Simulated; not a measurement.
# RuS2 (CdI2 type): how the settings move a single-point run, part 2 of 2

How sensitive is a single-point run of RuS2 (CdI2 type) to its settings? A reference run comes first, then five runs with altered input.

Reference level DFT PBE, scalar-relativistic, plane waves, PAW. Earlier steps stand in the parts before.

## Step 5: Changing settings: ecutwfc 800 eV, lower_state_search left out

Input file input.yaml:

```yaml
crystal:
  lattice:
    - [3.436329560626, 0.0, 0.0]
    - [-1.718164780313, 2.975948695278, 0.0]
    - [0.0, 0.0, 5.1593450393]
  atoms:
    - { symbol: Ru, position: [0.0, 0.0, 0.0], spin: 2.0 }
    - { symbol: S, position: [0.3333333333333, 0.6666666666667, 0.2537758778] }
    - { symbol: S, position: [0.6666666666667, 0.3333333333333, 0.7462241222] }
basis:
  ecutwfc: "800 eV"
  ecutrho_ratio: 4
kpoints:
  mp_grid: { grid: [12, 12, 8] }
hamiltonian:
  xc: pbe
scf:
  occupations: { method: gaussian, width: 0.05 }
output:
  forces: true
  stress: true
  write_density: true
  write_potential: true
  elf: true
  volumetric_format: npy
magnetization:
  spin_polarized: true
```

Started as:

```sh
dft run input.yaml --threads 2 --pin off --max-ram 2662MiB --backend cpu --events-out ev --progress --plain --runs-dir out
```

The program printed, shortened:

```text
Warning: RAYON_NUM_THREADS=2 ignored (pool sized by the plan → 2); use --threads N
[...]
Pseudopotentials: kind: paw
Pseudopotential: Ru, paw, valence charge 16, recommended cutoff 420 eV (normal), Ru.paw
Pseudopotential: S, paw, valence charge 6, recommended cutoff 420 eV (normal), S.paw
Functional definition: PBE
[...]
Crystal: 3 atoms, lattice volume = 52.761 Å³
Basis set: ecut = 800 eV, 2657 PW (Γ), exchange–correlation on 64×64×96 points (8 copies of the dense FFT grid, shifted against one another)
Bands: 19, of which v1, the nominal top of the filled ones, is band 14 counted from 1 (13 counted from 0)
Symmetry: 12 space group operations
Space group: P-3m1 (ITA 164), of the structure as read, at distance tolerance 3.8e-5 Å
Magnetic group: BNS 164.85 (UNI 1315), of the structure as read, at distance tolerance 3.8e-5 Å
k-points: 131 of 1152
[...]
Starting moments: Σ|m| = 2 μB on 1 of 3 sites
[...]
Per-site moments (μB) at R_I (Å): [(0.5298553842506135, 0.9805388008724469), (0.07137220164514031, 0.9805388008724472), (0.07137220164514031, 0.9805388008724469)]
Free energy (F): -7683.348459 eV
[...]
E sigma→0 (E₀):  -7683.346375 eV
Entropy (-TS):   -0.004168 eV (-1.389 meV/atom)
Fermi energy:    10.447148 eV
[...]
--- Forces (eV/Å), atoms counted from 1 ---
  atom   1  Ru     0.00000000    -0.00000000     0.00000000
  atom   2  S     -0.00000000     0.00000000     0.00047479
  atom   3  S      0.00000000    -0.00000000    -0.00047479
[...]
--- Stress (GPa, compression-positive) ---
       -0.001975      -0.000000       0.000000
       -0.000000      -0.001975       0.000000
        0.000000       0.000000       0.016582
  P = ⅓ Tr σ = 0.0042 GPa (0.042 kbar)
--- Band table (eV; the first three rows and the last of 262) ---
  k-point 0 ↑: bands = ["-62.4950", "-32.5098", "-32.5021", "-32.5021", "-4.1626", "-1.7315", "4.0428", "5.5090", "5.5090", "8.4949", "8.4949", "9.7432", "10.0201", "10.0201", "10.7456", "13.2175", "13.2175", "15.8729", "17.5360"]
[...]
```

Run time: 23 s. Hardware: 2 threads of Arm Neoverse V2, shared host; peak memory 0.74 GiB.

Changing the cutoff and search for lower states moves the energy by -1.4 meV/atom.

## Step 6: Changing settings: occupations.method cold, occupations.width 0.025, accuracy low, lower_state_search left out

Input file input.yaml:

```yaml
crystal:
  lattice:
    - [3.436329560626, 0.0, 0.0]
    - [-1.718164780313, 2.975948695278, 0.0]
    - [0.0, 0.0, 5.1593450393]
  atoms:
    - { symbol: Ru, position: [0.0, 0.0, 0.0], spin: 2.0 }
    - { symbol: S, position: [0.3333333333333, 0.6666666666667, 0.2537758778] }
    - { symbol: S, position: [0.6666666666667, 0.3333333333333, 0.7462241222] }
basis:
  ecutwfc: 420
  ecutrho_ratio: 4
kpoints:
  mp_grid: { grid: [12, 12, 8] }
hamiltonian:
  xc: pbe
scf:
  occupations: { method: cold, width: 0.025 }
output:
  forces: true
  stress: true
magnetization:
  spin_polarized: true
accuracy: low
```

Started as:

```sh
dft run input.yaml --threads 2 --pin off --max-ram 2662MiB --backend cpu --events-out ev --progress --plain --runs-dir out
```

The program printed, shortened:

```text
Warning: RAYON_NUM_THREADS=2 ignored (pool sized by the plan → 2); use --threads N
[...]
Pseudopotentials: kind: paw
Pseudopotential: Ru, paw, valence charge 16, recommended cutoff 420 eV (normal), Ru.paw
Pseudopotential: S, paw, valence charge 6, recommended cutoff 420 eV (normal), S.paw
Functional definition: PBE
[...]
Crystal: 3 atoms, lattice volume = 52.761 Å³
Basis set: ecut = 420 eV, 1037 PW (Γ), exchange–correlation on 48×48×72 points (8 copies of the dense FFT grid, shifted against one another)
Bands: 19, of which v1, the nominal top of the filled ones, is band 14 counted from 1 (13 counted from 0)
Symmetry: 12 space group operations
Space group: P-3m1 (ITA 164), of the structure as read, at distance tolerance 3.8e-5 Å
Magnetic group: BNS 164.85 (UNI 1315), of the structure as read, at distance tolerance 3.8e-5 Å
k-points: 131 of 1152
[...]
Starting moments: Σ|m| = 2 μB on 1 of 3 sites
[...]
SCF converged after 15 iterations
Magnetization: 0.8740 μB (14.4370 up, 13.5630 down)
Absolute magnetization: 0.8817 μB (∫|ρ↑−ρ↓|, with the PAW one-centre terms)
Spin contamination: 0.0049 ħ² per cell (⟨S²⟩ above its minimum at these occupations)
Per-site moments (μB) at R_I (Å): [(0.556733952604645, 0.9805388008724469), (0.07597849253574378, 0.9805388008724472), (0.07597849253574379, 0.9805388008724469)]
Free energy (F): -7683.342143 eV
[...]
E sigma→0 (E₀):  -7683.342092 eV
Entropy (-TS):   -0.000155 eV (-0.052 meV/atom)
Fermi energy:    10.450616 eV
[...]
--- Forces (eV/Å), atoms counted from 1 ---
  atom   1  Ru     0.00000000     0.00000000     0.00000000
  atom   2  S     -0.00000000     0.00000000     0.01792166
  atom   3  S      0.00000000    -0.00000000    -0.01792166
[...]
--- Stress (GPa, compression-positive) ---
        0.020393      -0.000000       0.000000
       -0.000000       0.020393       0.000000
        0.000000       0.000000       0.187811
  P = ⅓ Tr σ = 0.0762 GPa (0.762 kbar)
```

Wall time 9 s (2 threads of Arm Neoverse V2, shared host); peak memory 0.46 GiB.

Changing the smearing, accuracy level and search for lower states leaves the energy as it was (0.0 meV/atom).

## Step 7: Changed: pseudopotentials.kind nc, pseudopotentials.accuracy standard, occupations.method cold, occupations.width 0.025, lower_state_search left out

Input file input.yaml:

```yaml
crystal:
  lattice:
    - [3.436329560626, 0.0, 0.0]
    - [-1.718164780313, 2.975948695278, 0.0]
    - [0.0, 0.0, 5.1593450393]
  atoms:
    - { symbol: Ru, position: [0.0, 0.0, 0.0], spin: 2.0 }
    - { symbol: S, position: [0.3333333333333, 0.6666666666667, 0.2537758778] }
    - { symbol: S, position: [0.6666666666667, 0.3333333333333, 0.7462241222] }
basis:
  ecutwfc: 420
  ecutrho_ratio: 4
kpoints:
  mp_grid: { grid: [12, 12, 8] }
hamiltonian:
  xc: pbe
  pseudopotentials: { kind: nc, accuracy: standard }
scf:
  occupations: { method: cold, width: 0.025 }
output:
  forces: true
  stress: true
magnetization:
  spin_polarized: true
```

Started as:

```sh
dft run input.yaml --threads 2 --pin off --max-ram 2662MiB --backend cpu --events-out ev --progress --plain --runs-dir out
```

The program printed, shortened:

```text
Warning: basis.ecutwfc = 420 eV is below the records' recommended 1142.878222 eV, and the density's cutoff is lower with it unless basis.ecutrho_ratio is high enough to keep the records' density cutoff: compare with a run at a higher cutoff
Warning: basis.ecutrho_ratio = 4 (ecutrho = 1680 eV) is below the records' recommended 4571.512889 eV
Warning: RAYON_NUM_THREADS=2 ignored (pool sized by the plan → 2); use --threads N
[...]
Pseudopotentials: kind: nc
Pseudopotential: Ru, nc, valence charge 16, recommended cutoff 1142.878222 eV (normal), Ru.nc.paw (PseudoDojo's, or run here from an input of PseudoDojo's; its table is named by hamiltonian.pseudopotentials.accuracy)
Pseudopotential: S, nc, valence charge 6, recommended cutoff 770 eV (normal), S.nc.paw (PseudoDojo's, or run here from an input of PseudoDojo's; its table is named by hamiltonian.pseudopotentials.accuracy)
Functional definition: PBE
[...]
Crystal: 3 atoms, lattice volume = 52.761 Å³
[...]
SCF converged after 15 iterations
Magnetization: 0.8671 μB (14.4335 up, 13.5665 down)
Absolute magnetization: 0.8754 μB (∫|ρ↑−ρ↓|)
Spin contamination: 0.0051 ħ² per cell (⟨S²⟩ above its minimum at these occupations)
Per-site moments (μB) at R_I (Å): [(0.5520939687605189, 0.9805388008724469), (0.0742780976641543, 0.9805388008724472), (0.07427809766415427, 0.9805388008724469)]
Free energy (F): -3337.422712 eV
[...]
E sigma→0 (E₀):  -3337.422699 eV
Entropy (-TS):   -0.000041 eV (-0.014 meV/atom)
Fermi energy:    10.594344 eV
Step filling:    the computed levels leave a gap of 0.0004 eV = 0.0 smearing widths at the electron count; against every level under it full and every level over it empty, smearing changes F+E_penalty+E_count by -0.083 meV and its σ→0 estimate by -0.069 meV
[...]
--- Forces (eV/Å), atoms counted from 1 ---
  atom   1  Ru     0.00000000     0.00000000     0.00000000
  atom   2  S     -0.00000000     0.00000000     0.05284676
  atom   3  S      0.00000000    -0.00000000    -0.05284676
[...]
--- Stress (GPa, compression-positive) ---
        1.140321      -0.000000       0.000000
        0.000000       1.140321       0.000000
        0.000000       0.000000       0.608643
  P = ⅓ Tr σ = 0.9631 GPa (9.631 kbar)
```

Run time: 7.3 s. Hardware: 2 threads of Arm Neoverse V2, shared host; peak memory 0.39 GiB.

A change of potentials puts the total energy on another scale; the pressure goes from 0.0 to 1.0 GPa and the largest force goes from 0.00 to 0.05 eV/Å. The smearing and search for lower states changed too. The cutoff is far under what these potentials recommend, so these values carry a basis error that can be large.

## Step 8: Side by side

What follows sums up all 2 parts.

| run | ending | energy change | pressure (GPa) | gap (eV) | abs. moment (μB) | force (eV/Å) | cycles | time |
| --- | --- | --- | --- | --- | --- | --- | --- | --- |
| reference | converged | 0 | 0.0 | 0.00 | 0.84 | 0.00 | - | 29 s |
| 1: mixing.algorithm msr1, mixing.beta 0.5, mixing.ndim 4, n_extra_bands 32, lower_state_search left out | converged | 0.0 meV/atom | 0.0 | 0.00 | 0.84 | 0.00 | 13 | 13 s |
| 2: ecutwfc 22.0 Ry, accuracy high, lower_state_search left out | converged | +65.9 meV/atom | 0.2 | 0.00 | 0.83 | 0.02 | 15 | 8.1 s |
| 3: ecutwfc 800 eV, lower_state_search left out | converged | -1.4 meV/atom | 0.0 | 0.00 | 0.84 | 0.00 | 13 | 23 s |
| 4: occupations.method cold, occupations.width 0.025, accuracy low, lower_state_search left out | converged | 0.0 meV/atom (σ→0) | 0.1 | 0.00 | 0.88 | 0.02 | 15 | 9 s |
| 5: pseudopotentials.kind nc, pseudopotentials.accuracy standard, occupations.method cold, occupations.width 0.025, lower_state_search left out | converged | not comparable | 1.0 | 0.00 | 0.88 | 0.05 | 15 | 7.3 s |

Times don't compare one to one where runs were asked for different outputs or read a saved state (see the inputs); cycles may leave out searches for a lower state.

Residual by cycle in the longest SCF loop of each run; runs are numbered as in the table. The quantity is the density residual dr2, in eV.

| cycle | reference | run 1 | run 2 | run 3 | run 4 | run 5 |
| --- | --- | --- | --- | --- | --- | --- |
| 1 | 9.8e-11 | 2.92 | 4.41 | 3.95 | 3.92 | 14.7 |
| 2 | 7.7e-12 | 0.344 | 1.17 | 1.07 | 1.06 | 1.83 |
| 4 | - | 0.0133 | 0.0134 | 0.0106 | 0.0115 | 0.138 |
| 5 | - | 0.00351 | 0.00479 | 0.00401 | 0.00487 | 0.0762 |
| 6 | - | 3.4e-4 | 5.7e-4 | 5.4e-4 | 6.8e-4 | 0.0418 |
| 7 | - | 1.2e-4 | 7.8e-5 | 1.1e-4 | 1.3e-4 | 0.00998 |
| 9 | - | 3.5e-5 | 4.0e-6 | 1.3e-5 | 1.8e-4 | 0.00351 |
| 10 | - | 2.5e-6 | 1.8e-7 | 8.5e-8 | 7.2e-6 | 8.4e-6 |
| 11 | - | 4.3e-7 | 5.5e-8 | 3.8e-8 | 6.2e-7 | 2.1e-6 |
| 12 | - | 2.1e-8 | 6.6e-10 | 3.7e-9 | 2.0e-8 | 3.0e-7 |
| 14 | - | - | 1.3e-11 | - | 4.1e-9 | 3.3e-9 |
| 15 | - | - | 2.8e-12 | - | 1.4e-10 | 3.3e-10 |

**Reading.** Runs 2 and 5 ran under the cutoff that the potentials recommend, as the log warns, so basis error is mixed into their values, and swamps them where the cutoff is far short.
